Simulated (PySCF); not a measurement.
# C₄N₄V−: ligand-field states

Wanted: ligand-field states for C₄N₄V−.

Computed with PySCF 2.14.0 and routines of our own; the level stands in each step. Atoms count from 0.

### 1 The system as given

9 atoms, charge -1, states of the metal's open shell are computed; geometry from: model geometry, bond lengths from ionic radii.

### 2 Ligand-field states: state-averaged CASSCF

The job: settings as JSON, then the geometry in Å.

```
{"job": {"kind": "lf", "basis": {"metal": "x2c-TZVPall", "ligand": "x2c-SVPall"}, "nevpt": true}, "charge": -1, "metal": "V", "open_shell": "d2"}
V      0.000000     0.000000     0.000000
C      1.108512     1.108512     1.108513
N      1.781125     1.781125     1.781126
C     -1.108512    -1.108512     1.108513
N     -1.781125    -1.781125     1.781126
C     -1.108512     1.108512    -1.108513
N     -1.781125     1.781125    -1.781126
C      1.108512    -1.108512    -1.108513
N      1.781125    -1.781125    -1.781126
```

Method: state-averaged CASSCF of the metal d shell, SC-NEVPT2 on the averaged canonical orbitals, state-interaction spin-orbit coupling.

Command:

```sh
$ OMP_NUM_THREADS=1 python lf_run.py task.json out
```

The driver reads the jobs from task.json and runs them one after another.

Output, shortened:

```text
basis functions 160, electrons 76, active (2e, 5o)
stage 1: DIIS on the effective Fock matrix, level shift 0.30
cycle   1  E = -1316.2734022454  dE = -1.316e+03  max|g| = 5.451e-01
cycle   2  E = -1314.5771119750  dE =  1.696e+00  max|g| = 2.221e+00
cycle   3  E = -1315.0703024942  dE = -4.932e-01  max|g| = 1.498e+00
cycle   4  E = -1317.0963134681  dE = -2.026e+00  max|g| = 1.796e-01
cycle   5  E = -1317.2434043350  dE = -1.471e-01  max|g| = 4.791e-02
cycle   6  E = -1317.2525033386  dE = -9.099e-03  max|g| = 8.338e-02
cycle   7  E = -1317.2631950225  dE = -1.069e-02  max|g| = 3.402e-02
cycle   8  E = -1317.2651474824  dE = -1.952e-03  max|g| = 2.174e-02
cycle   9  E = -1317.2647880800  dE =  3.594e-04  max|g| = 3.276e-02
cycle  10  E = -1317.2650211309  dE = -2.331e-04  max|g| = 2.974e-02
[... 6 cycles left out ...]
cycle  17  E = -1317.2655365404  dE = -2.882e-05  max|g| = 2.190e-02
cycle  18  E = -1317.2655382932  dE = -1.753e-06  max|g| = 2.197e-02
cycle  19  E = -1317.2655775382  dE = -3.924e-05  max|g| = 2.072e-02
cycle  20  E = -1317.2655771251  dE =  4.130e-07  max|g| = 2.074e-02
cycle  21  E = -1317.2656140201  dE = -3.690e-05  max|g| = 1.945e-02
cycle  22  E = -1317.2656844563  dE = -7.044e-05  max|g| = 1.661e-02
cycle  23  E = -1317.2657291507  dE = -4.469e-05  max|g| = 1.461e-02
cycle  24  E = -1317.2657798264  dE = -5.068e-05  max|g| = 1.176e-02
cycle  25  E = -1317.2658120659  dE = -3.224e-05  max|g| = 9.928e-03
cycle  26  E = -1317.2658171720  dE = -5.106e-06  max|g| = 1.018e-02
stage 2: quasi-Newton rotations from the point of smallest gradient
cycle  28  E = -1317.2658690321  dE = -5.697e-05  max|g| = 2.038e-03
cycle  29  E = -1317.2658812273  dE = -1.220e-05  max|g| = 1.423e-03
cycle  30  E = -1317.2658844375  dE = -3.210e-06  max|g| = 2.517e-04
cycle  31  E = -1317.2658845191  dE = -8.165e-08  max|g| = 1.200e-04
cycle  32  E = -1317.2658845447  dE = -2.558e-08  max|g| = 2.199e-05
cycle  33  E = -1317.2658845455  dE = -7.753e-10  max|g| = 3.047e-06
converged average energy = -1317.2658845455

 mult deg   label        CASSCF/cm-1   NEVPT2/cm-1
   3   1   3A2                 0.0           0.0
   1   2   1E              12808.3       10331.8
   3   3   3T2             11710.8       12366.4
   3   3   3T1             18130.1       17938.4
   1   1   1A1             22084.9       18309.5
   1   3   1T2             23874.0       22509.0
   1   3   1T1             26153.1       24397.3
   3   3   3T1             27659.4       26783.0
   1   2   1E              33842.8       33137.7
   1   3   1T2             37174.5       35598.2
   1   1   1A1             54943.4       47613.2

spin-orbit levels / cm-1
      0.00  x3  3A2 1.00
  10311.92  x2  1E 0.99
  12332.28  x1  3T2 1.00
  12351.78  x3  3T2 1.00
  12388.84  x3  3T2 1.00
  12403.24  x2  3T2 0.99
  17879.86  x3  3T1 1.00
  17886.76  x2  3T1 1.00
  17978.17  x1  3T1 0.79 1A1 0.21
  18008.39  x3  3T1 1.00
  18405.26  x1  1A1 0.79 3T1 0.21
  22505.98  x3  1T2 1.00
  24400.67  x3  1T1 1.00
  26698.55  x1  3T1 1.00
  26748.18  x3  3T1 1.00
  26836.16  x2  3T1 1.00
  26844.11  x3  3T1 1.00
  33146.16  x2  1E 1.00
  35606.02  x3  1T2 1.00
  47623.10  x1  1A1 1.00
```

Run time: 14 s. Hardware: 1 thread of Arm Neoverse V1, shared host; peak memory 0.37 GiB.

Warnings kept with the result: strongly covalent, metal-shell active space is small for this complex.

From this job:

```csv
quantity,value
spin-orbit constant ζ,145 cm⁻¹
```

Powder susceptibility:

```csv
T (K),χT (cm³ K/mol),μ(eff)
2,0.960,2.77
5,0.961,2.77
10,0.961,2.77
20,0.962,2.77
30,0.963,2.78
50,0.966,2.78
75,0.968,2.78
100,0.971,2.79
150,0.977,2.79
200,0.982,2.80
250,0.988,2.81
300,0.994,2.82
```

### 3 Ligand-field states: state-averaged CASSCF (angle to the S4 axis at 45°)

The job: settings as JSON, then the geometry in Å.

```
{"job": {"kind": "lf", "basis": {"metal": "x2c-TZVPall", "ligand": "x2c-SVPall"}, "nevpt": true, "reuse": true}, "charge": -1, "metal": "V", "open_shell": "d2"}
V      0.000000     0.000000     0.000000
C      0.960000     0.960000     1.357645
N      1.542500     1.542500     2.181424
C     -0.960000    -0.960000     1.357645
N     -1.542500    -1.542500     2.181424
C     -0.960000     0.960000    -1.357645
N     -1.542500     1.542500    -2.181424
C      0.960000    -0.960000    -1.357645
N      1.542500    -1.542500    -2.181424
```

Method: state-averaged CASSCF of the metal d shell, SC-NEVPT2 on the averaged canonical orbitals, state-interaction spin-orbit coupling.

Output:

```text
basis functions 160, electrons 76, active (2e, 5o)
start from the orbitals of the previous structure
stage 1: DIIS on the effective Fock matrix, level shift 0.30
cycle   1  E = -1304.7920832197  dE = -1.305e+03  max|g| = 3.211e+00
cycle   2  E = -1315.7516630957  dE = -1.096e+01  max|g| = 8.235e-01
cycle   3  E = -1316.8419565110  dE = -1.090e+00  max|g| = 5.189e-01
cycle   4  E = -1317.1577375298  dE = -3.158e-01  max|g| = 2.221e-01
cycle   5  E = -1317.2356941340  dE = -7.796e-02  max|g| = 6.959e-02
cycle   6  E = -1317.2471022420  dE = -1.141e-02  max|g| = 4.427e-02
cycle   7  E = -1317.2506097312  dE = -3.507e-03  max|g| = 2.551e-02
cycle   8  E = -1317.2522245160  dE = -1.615e-03  max|g| = 1.663e-02
cycle   9  E = -1317.2530159108  dE = -7.914e-04  max|g| = 1.057e-02
cycle  10  E = -1317.2533047121  dE = -2.888e-04  max|g| = 6.051e-03
...
cycle  33  E = -1317.2534819302  dE =  9.481e-11  max|g| = 9.792e-05
cycle  34  E = -1317.2534819305  dE = -2.842e-10  max|g| = 8.742e-05
cycle  35  E = -1317.2534819338  dE = -3.295e-09  max|g| = 4.157e-05
cycle  36  E = -1317.2534819345  dE = -7.087e-10  max|g| = 2.713e-05
cycle  37  E = -1317.2534819349  dE = -3.977e-10  max|g| = 3.050e-05
cycle  38  E = -1317.2534819349  dE = -8.185e-12  max|g| = 3.278e-05
cycle  39  E = -1317.2534819349  dE =  7.253e-11  max|g| = 3.671e-05
cycle  40  E = -1317.2534819348  dE =  5.548e-11  max|g| = 3.870e-05
stage 2: quasi-Newton rotations from the point of smallest gradient
cycle  42  E = -1317.2534819351  dE = -5.234e-10  max|g| = 1.458e-05
cycle  43  E = -1317.2534819354  dE = -3.661e-10  max|g| = 4.171e-06
converged average energy = -1317.2534819354

 mult deg   label        CASSCF/cm-1   NEVPT2/cm-1
   3   1   3B1                 0.0           0.0
   3   1   3B2              5975.5        6286.3
   1   1   1A1             12107.1        9919.8
   1   1   1B1             13086.0       10539.3
   3   1   3A2             12389.4       11594.8
   3   2   3E              14189.3       15237.3
   1   1   1B2             18644.1       16683.6
   1   1   1A1             19893.4       17680.0
   1   1   1A2             19313.3       18014.4
   3   2   3E              18499.5       19518.3
   1   2   1E              25696.0       24901.1
   3   2   3E              27013.0       25051.9
   1   1   1A1             27851.3       25158.8
   1   2   1E              29483.7       27528.8
   1   2   1E              33921.6       32657.8
   3   1   3A2             32903.4       33036.2
   1   1   1B1             39896.6       39242.8
   1   1   1B2             43154.3       41338.0
   1   1   1A1             56685.1       49933.2

spin-orbit levels / cm-1
      0.00  x2  3B1 1.00
      2.04  x1  3B1 1.00
   6283.78  x1  3B2 1.00
   6295.16  x2  3B2 1.00
   9892.21  x1  1A1 0.98
  10545.12  x1  1B1 1.00
  11599.50  x2  3A2 1.00
  11621.57  x1  3A2 0.98
  15196.04  x1  3E 1.00
  15200.33  x1  3E 1.00
  15244.70  x2  3E 1.00
  15281.09  x1  3E 1.00
  15288.21  x1  3E 1.00
  16686.15  x1  1B2 1.00
  17676.10  x1  1A1 0.99
  18015.53  x1  1A2 0.99
  19472.90  x1  3E 1.00
  19474.57  x1  3E 1.00
  19524.04  x2  3E 1.00
  19596.30  x1  3E 0.99
  19600.40  x1  3E 0.99
  24834.72  x2  1E 0.75 3E 0.25
  24970.66  x1  3E 0.92 1A1 0.08
  24990.20  x1  3E 1.00
  25129.90  x1  3E 1.00
  25131.45  x1  3E 1.00
  25133.56  x2  3E 0.75 1E 0.25
  25186.92  x1  1A1 0.92 3E 0.08
  27534.41  x2  1E 1.00
  32666.84  x2  1E 1.00
```

Run time: 14 s. Hardware: 1 thread of Arm Neoverse V1, shared host; peak memory 0.38 GiB.

Warnings kept with the result: strongly covalent, metal-shell active space is small for this complex.

In short:

```csv
quantity,value
spin-orbit constant ζ,146 cm⁻¹
```

Powder susceptibility:

```csv
T (K),χT (cm³ K/mol),μ(eff)
2,0.865,2.63
20,0.951,2.76
100,0.964,2.78
300,0.993,2.82
```

### 4 Ligand-field states: state-averaged CASSCF (angle to the S4 axis at 50°)

The job: settings as JSON, then the geometry in Å.

```
{"job": {"kind": "lf", "basis": {"metal": "x2c-TZVPall", "ligand": "x2c-SVPall"}, "nevpt": true, "reuse": true}, "charge": -1, "metal": "V", "open_shell": "d2"}
V      0.000000     0.000000     0.000000
C      1.040016     1.040016     1.234152
N      1.671068     1.671068     1.983000
C     -1.040016    -1.040016     1.234152
N     -1.671068    -1.671068     1.983000
C     -1.040016     1.040016    -1.234152
N     -1.671068     1.671068    -1.983000
C      1.040016    -1.040016    -1.234152
N      1.671068    -1.671068    -1.983000
```

Level: state-averaged CASSCF of the metal d shell, SC-NEVPT2 on the averaged canonical orbitals, state-interaction spin-orbit coupling.

Output:

```text
basis functions 160, electrons 76, active (2e, 5o)
start from the orbitals of the previous structure
stage 1: DIIS on the effective Fock matrix, level shift 0.30
cycle   1  E = -1309.8759228735  dE = -1.310e+03  max|g| = 2.726e+00
cycle   2  E = -1315.8950321304  dE = -6.019e+00  max|g| = 1.098e+00
cycle   3  E = -1316.7592155871  dE = -8.642e-01  max|g| = 6.187e-01
cycle   4  E = -1317.1761736361  dE = -4.170e-01  max|g| = 1.520e-01
cycle   5  E = -1317.2247692070  dE = -4.860e-02  max|g| = 8.841e-02
cycle   6  E = -1317.2497932056  dE = -2.502e-02  max|g| = 6.411e-02
cycle   7  E = -1317.2602241472  dE = -1.043e-02  max|g| = 3.997e-02
cycle   8  E = -1317.2582811798  dE =  1.943e-03  max|g| = 7.233e-02
cycle   9  E = -1317.2594222422  dE = -1.141e-03  max|g| = 7.037e-02
cycle  10  E = -1317.2606765092  dE = -1.254e-03  max|g| = 5.346e-02
cycle  11  E = -1317.2615956797  dE = -9.192e-04  max|g| = 4.883e-02
cycle  12  E = -1317.2619946835  dE = -3.990e-04  max|g| = 4.290e-02
cycle  13  E = -1317.2621227091  dE = -1.280e-04  max|g| = 4.115e-02
cycle  14  E = -1317.2623883631  dE = -2.657e-04  max|g| = 3.658e-02
cycle  15  E = -1317.2626850279  dE = -2.967e-04  max|g| = 2.910e-02
stage 2: quasi-Newton rotations from the point of smallest gradient
cycle  17  E = -1317.2630384321  dE = -3.534e-04  max|g| = 1.055e-02
cycle  18  E = -1317.2632780530  dE = -2.396e-04  max|g| = 3.841e-03
cycle  19  E = -1317.2632939131  dE = -1.586e-05  max|g| = 1.325e-03
cycle  20  E = -1317.2632988548  dE = -4.942e-06  max|g| = 7.320e-04
cycle  21  E = -1317.2633007543  dE = -1.899e-06  max|g| = 4.792e-04
cycle  22  E = -1317.2633014170  dE = -6.627e-07  max|g| = 1.452e-04
cycle  23  E = -1317.2633014798  dE = -6.279e-08  max|g| = 3.053e-05
cycle  24  E = -1317.2633014827  dE = -2.899e-09  max|g| = 6.852e-06
converged average energy = -1317.2633014827

 mult deg   label        CASSCF/cm-1   NEVPT2/cm-1
   3   1   3B1                 0.0           0.0
   3   1   3B2              8682.8        9182.3
   1   1   1A1             12525.4       10153.5
   1   1   1B1             12988.9       10465.5
   3   2   3E              13136.7       13911.4
   3   1   3A2             15507.2       14751.6
   1   1   1A1             21642.2       18233.1
   3   2   3E              18720.0       19128.0
   1   1   1B2             21133.7       19485.4
   1   1   1A2             22636.1       21094.4
   1   2   1E              25044.1       23882.8
   3   2   3E              27008.3       25541.5
   1   2   1E              27922.8       26045.9
   1   1   1A1             30384.6       29187.6
   3   1   3A2             30158.2       29948.2
   1   2   1E              35512.5       34068.2
   1   1   1B1             37077.5       36328.7
   1   1   1B2             40365.4       38612.6
   1   1   1A1             55546.2       48408.7

spin-orbit levels / cm-1
      0.00  x2  3B1 1.00
      0.75  x1  3B1 1.00
   9163.79  x1  3B2 0.98
   9188.18  x2  3B2 1.00
  10139.73  x1  1A1 1.00
  10482.70  x1  1B1 0.98
  13887.96  x1  3E 1.00
  13891.07  x1  3E 1.00
  13910.77  x2  3E 0.99
  13937.64  x1  3E 0.98
  13941.09  x1  3E 1.00
  14761.98  x2  3A2 0.99
  14770.60  x1  3A2 0.98
  18215.81  x1  1A1 0.98
  19048.28  x1  3E 0.97 1B2 0.03
  19067.46  x1  3E 1.00
  19133.96  x2  3E 1.00
  19204.39  x1  3E 1.00
  19233.25  x1  3E 0.98
  19501.96  x1  1B2 0.97 3E 0.03
  21104.33  x1  1A2 1.00
  23875.16  x2  1E 0.99
  25482.35  x1  3E 1.00
  25484.98  x1  3E 1.00
  25558.55  x2  3E 0.99
  25614.00  x1  3E 1.00
  25618.04  x1  3E 1.00
  26051.93  x2  1E 1.00
  29195.81  x1  1A1 1.00
  29958.23  x1  3A2 1.00
```

Run time: 9.6 s. Hardware: 1 thread of Arm Neoverse V1, shared host; peak memory 0.38 GiB.

Warnings kept with the result: strongly covalent, metal-shell active space is small for this complex.

From this job:

```csv
quantity,value
spin-orbit constant ζ,145 cm⁻¹
```

Powder susceptibility:

```csv
T (K),χT (cm³ K/mol),μ(eff)
2,0.943,2.75
20,0.960,2.77
100,0.970,2.79
300,0.993,2.82
```

### 5 Ligand-field states: state-averaged CASSCF (angle to the S4 axis at 60°)

The job: settings as JSON, then the geometry in Å.

```
{"job": {"kind": "lf", "basis": {"metal": "x2c-TZVPall", "ligand": "x2c-SVPall"}, "nevpt": true, "reuse": true}, "charge": -1, "metal": "V", "open_shell": "d2"}
V      0.000000     0.000000     0.000000
C      1.175755     1.175755     0.960000
N      1.889169     1.889169     1.542500
C     -1.175755    -1.175755     0.960000
N     -1.889169    -1.889169     1.542500
C     -1.175755     1.175755    -0.960000
N     -1.889169     1.889169    -1.542500
C      1.175755    -1.175755    -0.960000
N      1.889169    -1.889169    -1.542500
```

Method: state-averaged CASSCF of the metal d shell, SC-NEVPT2 on the averaged canonical orbitals, state-interaction spin-orbit coupling.

Output:

```text
basis functions 160, electrons 76, active (2e, 5o)
start from the orbitals of the previous structure
stage 1: DIIS on the effective Fock matrix, level shift 0.30
cycle   1  E = -1305.1196698035  dE = -1.305e+03  max|g| = 3.380e+00
cycle   2  E = -1315.7078293713  dE = -1.059e+01  max|g| = 9.174e-01
cycle   3  E = -1316.8131476723  dE = -1.105e+00  max|g| = 5.638e-01
cycle   4  E = -1317.1799473274  dE = -3.668e-01  max|g| = 1.591e-01
cycle   5  E = -1317.2440850452  dE = -6.414e-02  max|g| = 7.093e-02
cycle   6  E = -1317.2559349157  dE = -1.185e-02  max|g| = 4.586e-02
cycle   7  E = -1317.2595974873  dE = -3.663e-03  max|g| = 2.654e-02
cycle   8  E = -1317.2614211751  dE = -1.824e-03  max|g| = 2.019e-02
cycle   9  E = -1317.2624013712  dE = -9.802e-04  max|g| = 1.109e-02
cycle  10  E = -1317.2627847492  dE = -3.834e-04  max|g| = 7.508e-03
cycle  11  E = -1317.2629272006  dE = -1.425e-04  max|g| = 5.909e-03
cycle  12  E = -1317.2629893980  dE = -6.220e-05  max|g| = 3.128e-03
cycle  13  E = -1317.2630187523  dE = -2.935e-05  max|g| = 1.996e-03
cycle  14  E = -1317.2630312867  dE = -1.253e-05  max|g| = 1.216e-03
cycle  15  E = -1317.2630360779  dE = -4.791e-06  max|g| = 8.280e-04
cycle  16  E = -1317.2630378220  dE = -1.744e-06  max|g| = 4.374e-04
cycle  17  E = -1317.2630382902  dE = -4.683e-07  max|g| = 4.864e-04
cycle  18  E = -1317.2630385197  dE = -2.294e-07  max|g| = 3.818e-04
cycle  19  E = -1317.2630385978  dE = -7.814e-08  max|g| = 2.718e-04
cycle  20  E = -1317.2630386295  dE = -3.172e-08  max|g| = 2.078e-04
cycle  21  E = -1317.2630386421  dE = -1.259e-08  max|g| = 1.747e-04
cycle  22  E = -1317.2630386517  dE = -9.579e-09  max|g| = 1.223e-04
cycle  23  E = -1317.2630386564  dE = -4.708e-09  max|g| = 6.705e-05
cycle  24  E = -1317.2630386582  dE = -1.724e-09  max|g| = 4.458e-05
cycle  25  E = -1317.2630386589  dE = -7.522e-10  max|g| = 4.035e-05
cycle  26  E = -1317.2630386592  dE = -2.929e-10  max|g| = 3.532e-05
cycle  27  E = -1317.2630386593  dE = -1.110e-10  max|g| = 3.068e-05
cycle  28  E = -1317.2630386594  dE = -4.275e-11  max|g| = 2.862e-05
cycle  29  E = -1317.2630386594  dE = -3.047e-11  max|g| = 2.648e-05
cycle  30  E = -1317.2630386594  dE = -3.001e-11  max|g| = 2.619e-05
cycle  31  E = -1317.2630386595  dE = -4.388e-11  max|g| = 2.529e-05
cycle  32  E = -1317.2630386595  dE = -6.571e-11  max|g| = 2.237e-05
cycle  33  E = -1317.2630386596  dE = -1.137e-10  max|g| = 1.756e-05
cycle  34  E = -1317.2630386597  dE = -7.913e-11  max|g| = 1.085e-05
cycle  35  E = -1317.2630386597  dE = -9.322e-12  max|g| = 1.015e-05
cycle  36  E = -1317.2630386597  dE = -1.160e-11  max|g| = 9.865e-06
converged average energy = -1317.2630386597

 mult deg   label        CASSCF/cm-1   NEVPT2/cm-1
   3   1   3B1                 0.0           0.0
   1   1   1B1             12508.8       10131.1
   3   2   3E               9678.7       10308.7
   1   1   1A1             12983.7       10488.3
   3   2   3E              16648.0       16013.5
   3   1   3B2             15618.4       16385.7
   1   1   1A1             21695.4       18188.6
   3   1   3A2             18189.6       19321.5
   1   2   1E              21978.0       20542.2
   1   2   1E              24041.0       22365.1
   3   1   3A2             27539.9       25327.6
   1   1   1B2             26945.4       25898.3
   1   1   1A2             30490.9       28504.4
   3   2   3E              29082.8       28708.8
   1   1   1B1             29738.4       29135.6
   1   1   1B2             33516.2       32117.9
   1   1   1A1             36931.6       35351.4
   1   2   1E              39105.2       37454.9
   1   1   1A1             56421.9       49560.9

spin-orbit levels / cm-1
      0.00  x1  3B1 1.00
      0.68  x2  3B1 1.00
  10076.51  x1  1B1 0.82 3E 0.18
  10182.82  x1  3E 0.68 1A1 0.31
  10300.76  x1  3E 1.00
  10314.01  x2  3E 1.00
  10327.87  x1  3E 1.00
  10344.88  x1  3E 0.82 1B1 0.18
  10629.62  x1  1A1 0.69 3E 0.31
  15952.42  x1  3E 0.94 3B2 0.06
  15972.12  x1  3E 1.00
  16001.30  x2  3E 0.96 3B2 0.04
  16058.10  x1  3E 1.00
  16067.56  x1  3E 1.00
  16406.83  x2  3B2 0.96 3E 0.04
  16419.82  x1  3B2 0.94 3E 0.06
  18191.08  x1  1A1 0.99
  19319.24  x2  3A2 0.99
  19343.56  x1  3A2 0.99
  20555.88  x2  1E 0.99
  22371.59  x2  1E 1.00
  25332.03  x1  3A2 1.00
  25334.85  x2  3A2 1.00
  25888.84  x1  1B2 0.99
  28468.98  x1  1A2 0.85 3E 0.15
  28699.69  x1  3E 1.00
  28721.12  x2  3E 1.00
  28736.25  x1  3E 1.00
  28739.98  x1  3E 0.85 1A2 0.15
  28751.48  x1  3E 0.99
```

It took 12 s on 1 thread of Arm Neoverse V1, shared host; peak memory 0.38 GiB.

Warnings kept with the result: strongly covalent, metal-shell active space is small for this complex.

Key values:

```csv
quantity,value
spin-orbit constant ζ,146 cm⁻¹
```

Powder susceptibility:

```csv
T (K),χT (cm³ K/mol),μ(eff)
2,0.943,2.75
20,0.960,2.77
100,0.970,2.78
300,0.993,2.82
```

(Continued in part 2 of 2.)
